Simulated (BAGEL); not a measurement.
# [BCOF2]+ (SMILES [O+]#CB(F)F) at HF/6-31G(d) (density fitting with qzvpp-jkfit, spherical functions)

What is the vertical singlet–triplet gap of [BCOF2]+ at HF/6-31G* (density fitting with qzvpp-jkfit, spherical functions)? 

Program for the calculation: BAGEL 1.2.2.

3 further runs of the same task are left out: 2 that didn't finish, 1 set aside as unsound or not needed.

**1. The structure to begin with**

[BCOF2]+ has 5 atoms, charge +1, and is taken as a singlet. SMILES: `[O+]#CB(F)F`. The shape is that of a GFN2-xTB optimisation.

Bond lengths: O1–C2 1.098 Å, C2–B3 1.658 Å, B3–F4 1.273 Å, B3–F5 1.273 Å. Angles: O1–C2–B3 179.5°, C2–B3–F4 117.1°, C2–B3–F5 116.7°, F4–B3–F5 126.1°.

**2. The energy at HF/6-31G(d) (density fitting with qzvpp-jkfit, spherical functions)**

job.json reads:

```json
{ "bagel" : [

{
  "title" : "molecule",
  "basis" : "6-31gs.json",
  "df_basis" : "qzvpp-jkfit",
  "angstrom" : true,
  "geometry" : [
    { "atom" : "O", "xyz" : [    0.938200,   -1.316780,    1.346110 ] },
    { "atom" : "C", "xyz" : [    0.445030,   -0.634620,    0.641090 ] },
    { "atom" : "B", "xyz" : [   -0.290580,    0.407260,   -0.418110 ] },
    { "atom" : "F", "xyz" : [   -1.345400,   -0.004890,   -0.999910 ] },
    { "atom" : "F", "xyz" : [    0.252750,    1.549030,   -0.569190 ] }
  ]
},
{
  "title" : "hf",
  "charge" : 1
},
{
  "title" : "print",
  "file" : "orbitals.molden",
  "orbitals" : true
}

]}
```

The basis set 6-31G* is read from a file made from the Basis Set Exchange's data (not shown).

Command:

```
$ BAGEL_NUM_THREADS=1 BAGEL job.json > job.out
```

Log:

```text
* using 1 threads per process

  ===============================================================
  ===============================================================

  *** Geometry ***

  { "atom" : "O", "xyz" : [      1.772941,     -2.488354,      2.543779 ] },
  { "atom" : "C", "xyz" : [      0.840985,     -1.199258,      1.211485 ] },
  { "atom" : "B", "xyz" : [     -0.549117,      0.769610,     -0.790113 ] },
  { "atom" : "F", "xyz" : [     -2.542438,     -0.009241,     -1.889556 ] },
  { "atom" : "F", "xyz" : [      0.477628,      2.927242,     -1.075613 ] },

  Number of auxiliary basis functions:      381

  Since a DF basis is specified, we compute 2- and 3-index integrals:
    o Being stored without compression. Storage requirement is 0.015 GB

  Number of basis functions:       70
  Number of electrons      :       37

    * METHOD: MOLECULE                             0.33

  *** RHF ***

  === Nuclear Repulsion ===
   141.1179752817

      * DIIS with orbital gradients will be used.

  === RHF iteration (6-31gs.json) ===
      0       -335.78918859          0.03241344           0.07
      1       -335.90812452          0.02754612           0.07
      2       -336.09652535          0.00286254           0.07
      3       -336.09877386          0.00137562           0.06
      4       -336.09935766          0.00014109           0.05
      5       -336.09936975          0.00004119           0.05
      6       -336.09937089          0.00001399           0.05
      7       -336.09937105          0.00000469           0.06
      8       -336.09937107          0.00000240           0.06
      9       -336.09937108          0.00000136           0.06
     10       -336.09937108          0.00000037           0.06
     11       -336.09937108          0.00000009           0.06
     12       -336.09937108          0.00000004           0.05
     13       -336.09937108          0.00000001           0.05
     14       -336.09937108          0.00000000           0.06
    * SCF iteration converged.

    * Permanent dipole moment:
           (   -0.472436,     0.682011,    -0.678776) a.u.

    * METHOD: HF                                   1.15

    * METHOD: PRINT                                0.01

  ===============================================================
```

Wall time 2 s (1 thread of Intel Xeon at 2.50GHz (Skylake/Cascade Lake), shared host).

**3. The triplet, same level**

hf.json reads:

```json
{ "bagel": [

{
  "title": "molecule",
  "basis": "6-31gs.json",
  "df_basis": "qzvpp-jkfit",
  "angstrom": true,
  "geometry": [
    { "atom": "O", "xyz": [    0.938200,   -1.316780,    1.346110 ] },
    { "atom": "C", "xyz": [    0.445030,   -0.634620,    0.641090 ] },
    { "atom": "B", "xyz": [   -0.290580,    0.407260,   -0.418110 ] },
    { "atom": "F", "xyz": [   -1.345400,   -0.004890,   -0.999910 ] },
    { "atom": "F", "xyz": [    0.252750,    1.549030,   -0.569190 ] }
  ]
},
{
  "title": "uhf",
  "charge": 1,
  "nopen": 2
},
{
  "title": "print",
  "file": "orbitals.molden",
  "orbitals": true
}

]}
```

The basis set 6-31G* is read from a file made from the Basis Set Exchange's data (not shown).

Command:

```
$ BAGEL_NUM_THREADS=1 BAGEL hf.json > hf.out
```

Log:

```text
* using 1 threads per process

  ===============================================================
  ===============================================================

  *** Geometry ***

  { "atom" : "O", "xyz" : [      1.772941,     -2.488354,      2.543779 ] },
  { "atom" : "C", "xyz" : [      0.840985,     -1.199258,      1.211485 ] },
  { "atom" : "B", "xyz" : [     -0.549117,      0.769610,     -0.790113 ] },
  { "atom" : "F", "xyz" : [     -2.542438,     -0.009241,     -1.889556 ] },
  { "atom" : "F", "xyz" : [      0.477628,      2.927242,     -1.075613 ] },

  Number of auxiliary basis functions:      381

  Since a DF basis is specified, we compute 2- and 3-index integrals:
    o Being stored without compression. Storage requirement is 0.015 GB

  Number of basis functions:       70
  Number of electrons      :       37

    * METHOD: MOLECULE                             0.38

  *** Open-shell HF ***

  === Nuclear Repulsion ===
   141.1179752817

      * DIIS with orbital gradients will be used.

  === UHF iteration (6-31gs.json) ===
      0       -335.48753613          0.05592914           0.17
      1       -335.58941345          0.04926728           0.15
      2       -335.63959225          0.04203213           0.16
      3       -335.76431079          0.00300141           0.14
      4       -335.76690124          0.00250224           0.16
      5       -335.76897003          0.00183588           0.12
      6       -335.77259979          0.00113723           0.15
      7       -335.77458613          0.00061846           0.14
      8       -335.77491522          0.00072758           0.17
      9       -335.77530624          0.00028349           0.14
     10       -335.77545643          0.00033253           0.14
     11       -335.77566582          0.00012837           0.15
     12       -335.77577281          0.00010639           0.16
     13       -335.77590741          0.00008004           0.17
     14       -335.77594408          0.00006948           0.16
     15       -335.77598622          0.00005219           0.16
[... 26 lines of this table left out ...]
     42       -335.77603191          0.00000003           0.15
     43       -335.77603191          0.00000003           0.18
     44       -335.77603191          0.00000003           0.18
     45       -335.77603191          0.00000002           0.14
     46       -335.77603191          0.00000002           0.15
     47       -335.77603191          0.00000002           0.17
     48       -335.77603191          0.00000001           0.18
     49       -335.77603191          0.00000001           0.18
    * SCF iteration converged.

    * S^2 (UHF) is 2.0812

    * Permanent dipole moment:
           (    0.073113,    -0.110901,     0.116187) a.u.

    * METHOD: UHF                                  7.98

    * METHOD: PRINT                                0.01

  ===============================================================
```

Wall time 9 s (1 thread of Intel Xeon at 2.50GHz (Skylake/Cascade Lake), shared host).

**4. Outcome**

Level: HF/6-31G* (density fitting with qzvpp-jkfit, spherical functions).

| quantity | value |
| --- | --- |
| singlet: total energy | -336.09937 Eh |
| singlet: HOMO energy | -25.03 eV |
| singlet: LUMO energy | -6.06 eV |
| singlet: HOMO–LUMO gap | 18.98 eV |
| triplet: total energy | -335.77603 Eh |
| triplet: ⟨S²⟩ | 2.081 |
| vertical energy of the triplet above the singlet | 8.799 eV |

At this shape the triplet lies 8.80 eV (849 kJ/mol) above the singlet.
